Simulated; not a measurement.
# B2H4F2 (SMILES [BH2-]1[F+][BH2-][F+]1): BLYP/cc-pVDZ

Aim: the electronic atomisation energy of B2H4F2 at BLYP/cc-pVDZ, from 4 runs. 

Program for the calculation: unnamed code.

56 further runs of the same task are left out: 56 set aside as unsound or not needed.

## Step 1: Starting point

B2H4F2: 8 atoms, total charge 0, spin state singlet. SMILES: `[BH2-]1[F+][BH2-][F+]1`. Geometry: relaxed at PBE0-D4/def2-TZVP.

Bond lengths: B1–F2 1.538 Å, F2–B3 1.538 Å, B1–F4 1.538 Å, B3–F4 1.538 Å, B1–H5 1.190 Å, B1–H6 1.190 Å, B3–H7 1.190 Å, B3–H8 1.190 Å. Some angles: B1–F2–B3 91.9°, F2–B1–F4 88.1°, F2–B3–F4 88.1°, B1–F4–B3 91.9°, F2–B1–H5 110.0°, F2–B1–H6 110.0°, F4–B1–H5 110.0°, F4–B1–H6 110.0°, F2–B3–H7 110.0°, F2–B3–H8 110.0°.

## Step 2: The energy at BLYP/cc-pVDZ

File job.yaml:

```yaml
crystal:
  periodic: [false, false, false]
  atoms:
    - symbol: B
      position_ang: [-0.488000, 0.947300, -0.293800]
    - symbol: F
      position_ang: [0.637300, 0.536000, 0.670600]
    - symbol: B
      position_ang: [0.488000, -0.947200, 0.293900]
    - symbol: F
      position_ang: [-0.636800, -0.535900, -0.671100]
    - symbol: H
      position_ang: [-0.036000, 1.557300, -1.210300]
    - symbol: H
      position_ang: [-1.440200, 1.308400, 0.322000]
    - symbol: H
      position_ang: [1.440200, -1.309100, -0.321600]
    - symbol: H
      position_ang: [0.035400, -1.556800, 1.210300]
basis:
  gaussian: {orbitals: cc-pVDZ}
hamiltonian: {xc: {name: BLYP}}
accuracy: high
output: {orbitals: {seedname: orbitals}}
```

Command:

```sh
$ dft run job.yaml --threads 1 --pin off --max-ram 3480MiB --events-out events.jsonl --progress --plain --runs-dir runs
```

Log:

```text
Warning: RAYON_NUM_THREADS=1 ignored (pool sized by the plan → 1); use --threads N
Functional definition: BLYP
  name "BLYP"
  parameter beta = 0.0042
  parameter a = 0.04918
  parameter b = 0.132
  parameter c = 0.2533
  parameter d = 0.349
  exchange = b88_x(beta = beta)
  correlation = lyp_c(a = a, b = b, c = c, d = d)
1771 factors; integrals over basis functions are off by at most 3.5e-9 eV
mean field evaluation 1: about -6849.7308 eV, gradient 2.5e1 eV
mean field evaluation 2: about -6850.5887 eV, gradient 2.1e1 eV
mean field evaluation 4: about -6851.4313 eV, gradient 1.4e0 eV
mean field evaluation 8: about -6851.4360 eV, gradient 2.2e-3 eV
mean field evaluation 16: about -6851.4360 eV, gradient 5.2e-8 eV
mean field -6851.43596843 eV, -251.7856277698 hartree, gradient 5.4e-8 eV, S^2 0.000000; 0 other end points of the search recorded, 0 dependent functions left out
reference -6851.43601917 eV, -251.7856296343 hartree; 16, 16 occupied and 60, 60 virtual orbitals, 1771 factors
Total energy: -6851.43601917 eV, -251.7856296343 hartree
```

Run time: 2.2 s. Hardware: 1 thread of AMD EPYC 9R45 (Zen 5), shared host; peak memory 0.2 GiB.

## Step 3: The B atom

File run.yaml:

```yaml
crystal:
  periodic: [false, false, false]
  atoms:
    - symbol: B
      position_ang: [0.000000, 0.000000, 0.000000]
basis:
  gaussian:
    orbitals: cc-pVDZ
total_charge: 0
hamiltonian:
  xc: {name: BLYP}
accuracy: high
magnetization:
  spin_polarized: true
  initial_magnetization: 1
```

Run the same way, it converges to -24.64777 Eh (log not shown).

## Step 4: The F atom at the same level

File run.yaml:

```yaml
crystal:
  periodic: [false, false, false]
  atoms:
    - symbol: F
      position_ang: [0.000000, 0.000000, 0.000000]
basis:
  gaussian:
    orbitals: cc-pVDZ
magnetization:
  spin_polarized: true
  initial_magnetization: 1
hamiltonian:
  xc: {name: BLYP}
accuracy: high
```

Run the same way, it converges to -99.71336 Eh (log not shown).

## Step 5: The H atom at the same level

run.yaml: that of step 4 with these lines changed.

```diff
@@ -3,4 +3,3 @@
   atoms:
-    - symbol: F
-      position_ang: [0.000000, 0.000000, 0.000000]
+    - {symbol: H, position_ang: [0.000000, 0.000000, 0.000000]}
 basis:
```

Run the same way, it converges to -0.49640 Eh (log not shown).

## Step 6: Summary of results

At BLYP/cc-pVDZ:

| quantity | value |
| --- | --- |
| molecule: total energy | -251.78563 Eh |
| molecule: HOMO energy | -7.37 eV |
| molecule: LUMO energy | -0.60 eV |
| molecule: HOMO–LUMO gap | 6.77 eV |
| B atom: total energy | -24.64777 Eh |
| B atom: ⟨S²⟩ | 0.752 |
| F atom: total energy | -99.71336 Eh |
| F atom: ⟨S²⟩ | 0.751 |
| H atom: total energy | -0.49640 Eh |
| H atom: ⟨S²⟩ | 0.750 |
| electronic atomisation energy | 29.328 eV |

What this shows: Taking the molecule apart into free atoms costs 29.33 eV (2830 kJ/mol), before zero-point energy and without spin-orbit coupling.
